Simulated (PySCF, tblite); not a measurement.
**C₆H₁₆AsP: geometry, infrared bands and NMR shifts**

Aim: predict the infrared bands and NMR shifts of C₆H₁₆AsP (`CC(C)P(C)[As](C)C`).

Computed with tblite 0.8.0 and PySCF 2.14.0, with density-fitted response routines of our own, on a single molecule in the gas phase. Atoms are numbered from 0 throughout.

**1. The molecule as given**

24 atoms, charge 0, multiplicity 1; geometry from: force field or distance geometry start.

Bonds of the start (Å): C0–C1 1.52, C1–C2 1.50, C1–P3 1.84, P3–C4 1.84, P3–As5 2.30, As5–C6 1.97, As5–C7 1.99, C0–H8 1.12, C0–H9 1.12, C0–H10 1.09, C1–H11 1.11, C2–H12 1.12, C2–H13 1.12, C2–H14 1.09, C4–H15 1.11, C4–H16 1.12, C4–H17 1.10, C6–H18 1.13, C6–H19 1.11, C6–H20 1.11, C7–H21 1.11, C7–H22 1.10, C7–H23 1.11.

**2. Optimising the geometry with GFN2-xTB**

The job: settings as JSON, then the geometry in Å.

```
{"job": {"kind": "relax", "xc": "GFN2-xTB", "basis": "xTB"}, "charge": 0, "multiplicity": 1}
C     -2.085600     0.880800     1.222100
C     -1.782400    -0.416400     0.492800
C     -2.886200    -0.675600    -0.490800
P     -0.222400    -0.184600    -0.451800
C      0.217800    -1.597600    -1.540900
As     1.534900     0.564400     0.821500
C      3.093000    -0.630000     0.703300
C      2.105500     2.287400     0.016700
H     -3.109000     0.832200     1.673300
H     -2.040100     1.713700     0.480500
H     -1.352800     1.125900     1.995700
H     -1.755900    -1.214300     1.263000
H     -3.868300    -0.281100    -0.133500
H     -2.592600    -0.131900    -1.425000
H     -2.901500    -1.739300    -0.722700
H      1.295000    -1.631400    -1.796100
H     -0.339900    -1.460600    -2.504000
H     -0.048100    -2.593600    -1.152100
H      3.758900    -0.501800     1.601700
H      2.721300    -1.672900     0.656300
H      3.613100    -0.367800    -0.238700
H      1.217300     2.919600    -0.166700
H      2.852400     2.782500     0.659800
H      2.564100     2.012300    -0.956700
```

Command:

```console
OMP_NUM_THREADS=1 python probes_run.py task.json out
```

This one command runs all jobs of the session in turn.

**Question.** This job is followed by: GFN2-xTB harmonic vibrations, gas phase; GIAO PBE0/pcSseg-1 NMR shielding, non-relativistic, gas phase. Predict these results of the whole session: strongest single infrared mode (GFN2-xTB); zero-point energy (GFN2-xTB); 13C shifts against TMS (PBE0/pcSseg-1, means over atoms taken as alike); 1H shifts against TMS (PBE0/pcSseg-1, means over atoms taken as alike); 31P shifts against H3PO4 (PBE0/pcSseg-1); 75As shifts against AsH3 (PBE0/pcSseg-1).

**Answer**, as computed:

```
                                                               quantity                       value
                              strongest single infrared mode (GFN2-xTB)        2984 cm⁻¹, 68 km/mol
                                           zero-point energy (GFN2-xTB)              127.4 kcal/mol
13C shifts against TMS (PBE0/pcSseg-1, means over atoms taken as alike)  37.9, 23.5, 13.4, 11.6 ppm
 1H shifts against TMS (PBE0/pcSseg-1, means over atoms taken as alike)  1.60, 1.20, 1.15, 1.00 ppm
                               31P shifts against H3PO4 (PBE0/pcSseg-1)                   -19.4 ppm
                               75As shifts against AsH3 (PBE0/pcSseg-1)                     517 ppm
```

**Reading.** The optimisation took 170 steps and gained 1.596 eV; among the close pairs (by a distance rule), C1–P3 changed most, from 1.838 to 1.888 Å. All 66 modes are real, so the xTB geometry is a minimum. Unscaled tight-binding wavenumbers are off by several per cent, some by more. Its intensities can rank the bands wrongly. Spin-orbit coupling is left out, which matters for shieldings and couplings at and beside the heavy atoms.

Wall times with 24 atoms in the input: PBE0/pcSseg-1 NMR shielding in PySCF, 69 s, on one thread of Arm Neoverse V1. The hosts were shared with other jobs.
